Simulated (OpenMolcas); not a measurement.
# CH3F3Si (methyltrifluorosilane): HF/ANO-S-VDZP

What is the vertical ionisation energy of CH3F3Si (methyltrifluorosilane) at HF/ANO-S-VDZP? 

Program for the calculation: OpenMolcas 26.06.

### Step 1. Starting point

CH3F3Si: 8 atoms, total charge 0, spin state singlet. As SMILES, `C[Si](F)(F)F`. The shape is that of a PBE0-D4/def2-TZVP optimisation.

Bond lengths: C1–Si2 1.828 Å, Si2–F3 1.579 Å, Si2–F4 1.579 Å, Si2–F5 1.579 Å, C1–H6 1.092 Å, C1–H7 1.092 Å, C1–H8 1.092 Å. Some angles: C1–Si2–F3 111.8°, C1–Si2–F4 111.8°, C1–Si2–F5 111.8°, F3–Si2–F4 107.1°, F3–Si2–F5 107.1°, F4–Si2–F5 107.1°, Si2–C1–H6 110.5°, Si2–C1–H7 110.5°, Si2–C1–H8 110.5°, H6–C1–H7 108.4°.

### Step 2. The energy at HF/ANO-S-VDZP

Input file mol.xyz:

```xyz
8

C     -0.805300    -0.182700     0.524000
Si     0.702800     0.141500    -0.456400
F      1.973400    -0.547200     0.179200
F      0.569400    -0.403000    -1.932400
F      1.014000     1.686000    -0.557800
H     -1.002200    -1.255200     0.579500
H     -0.690300     0.199900     1.540100
H     -1.669800     0.303700     0.067900
```

Input file job.inp:

```
* CH3F3Si Hartree-Fock

&GATEWAY
 COORD=mol.xyz
 BASIS=ANO-S-VDZP
 GROUP=NoSym

&SEWARD

&SCF
 PRORBITALS=1 1
```

Started as:

```sh
$ export MOLCAS_MEM=1860
$ pymolcas job.inp > job.log
```

The program printed:

```text
--- Start Module: gateway ---
[...]
--- Stop Module: gateway /rc=_RC_ALL_IS_WELL_ ---
--- Start Module: seward ---
[...]
      Basis functions           89
--- Stop Module: seward /rc=_RC_ALL_IS_WELL_ ---
[...]
--- Start Module: scf ---
[...]
       Convergence after  10 Iterations
[...]
::    Total SCF energy                               -627.1506524882
[...]
      Total spin, S                                     0.0000000000
[...]
      Total electronic charge=   50.000000
      Total            charge=   -0.000000
[...]
      Dipole Moment (debye):
      Origin of the operator (angstrom)=    0.7419    0.1499   -0.4818
                   X= -2.4636E+00               Y= -5.2927E-01               Z=  1.6022E+00           Total=  2.9861E+00
      Quadrupole Moment (debye*angstrom):
[...]
--- Stop Module: scf /rc=_RC_ALL_IS_WELL_ ---
[...]
```

It took 8.7 s on 1 thread of Arm Neoverse V2, shared host; peak memory 0.49 GiB.

### Step 3. The doublet cation, same level

mol.xyz is that of step 2.

Input file job.input:

```
&GATEWAY
  Coord=mol.xyz
  Basis=ANO-S-VDZP
  Group=NoSym

&SEWARD

&SCF
  UHF
  Charge=1
  Spin=2
  PrOrbitals=1 1
```

Started as:

```sh
$ export MOLCAS_MEM=1860
$ pymolcas job.input > job.log
```

The program printed:

```text
--- Start Module: gateway ---
[...]
--- Stop Module: gateway /rc=_RC_ALL_IS_WELL_ ---
--- Start Module: seward ---
[...]
      Basis functions           89
--- Stop Module: seward /rc=_RC_ALL_IS_WELL_ ---
[...]
--- Start Module: scf ---
[...]
       Convergence after  18 Iterations
[...]
::    Total SCF energy                               -626.6717047015
[...]
      Total spin, S                                     0.5038157631
[...]
      Total electronic charge=   49.000000
      Total            charge=    1.000000
[...]
      Dipole Moment (debye):
      Origin of the operator (angstrom)=    0.7419    0.1499   -0.4818
                   X= -7.2005E+00               Y= -1.5476E+00               Z=  4.6819E+00           Total=  8.7271E+00
      Center of Charge (angstrom)
[...]
--- Stop Module: scf /rc=_RC_ALL_IS_WELL_ ---
[...]
```

Wall time 11 s (1 thread of Arm Neoverse V2, shared host); peak memory 0.49 GiB.

### Step 4. What came out

At HF/ANO-S-VDZP:

| quantity | value |
| --- | --- |
| singlet CH3F3Si: total energy | -627.15065 Eh |
| singlet CH3F3Si: dipole moment | 2.99 D |
| singlet CH3F3Si: HOMO energy | -14.55 eV |
| singlet CH3F3Si: LUMO energy | 2.89 eV |
| singlet CH3F3Si: HOMO–LUMO gap | 17.44 eV |
| doublet cation: total energy | -626.67170 Eh |
| doublet cation: HOMO energy (highest over α and β) | -23.91 eV |
| doublet cation: LUMO energy (lowest over α and β) | -11.60 eV |
| doublet cation: ⟨S²⟩ | 0.758 |
| vertical ionisation energy (to the doublet cation) | 13.033 eV |

In words: Removing an electron at fixed nuclei costs 13.03 eV (1257 kJ/mol). −ε(HOMO) before ionisation, 14.55 eV, is 1.52 eV above this ionisation energy. Mulliken charges (singlet CH3F3Si) run from -0.49 on F3 to +1.42 on Si2. Mulliken charges (doublet cation) run from -0.38 on F3 to +1.54 on Si2; they depend strongly on the basis.
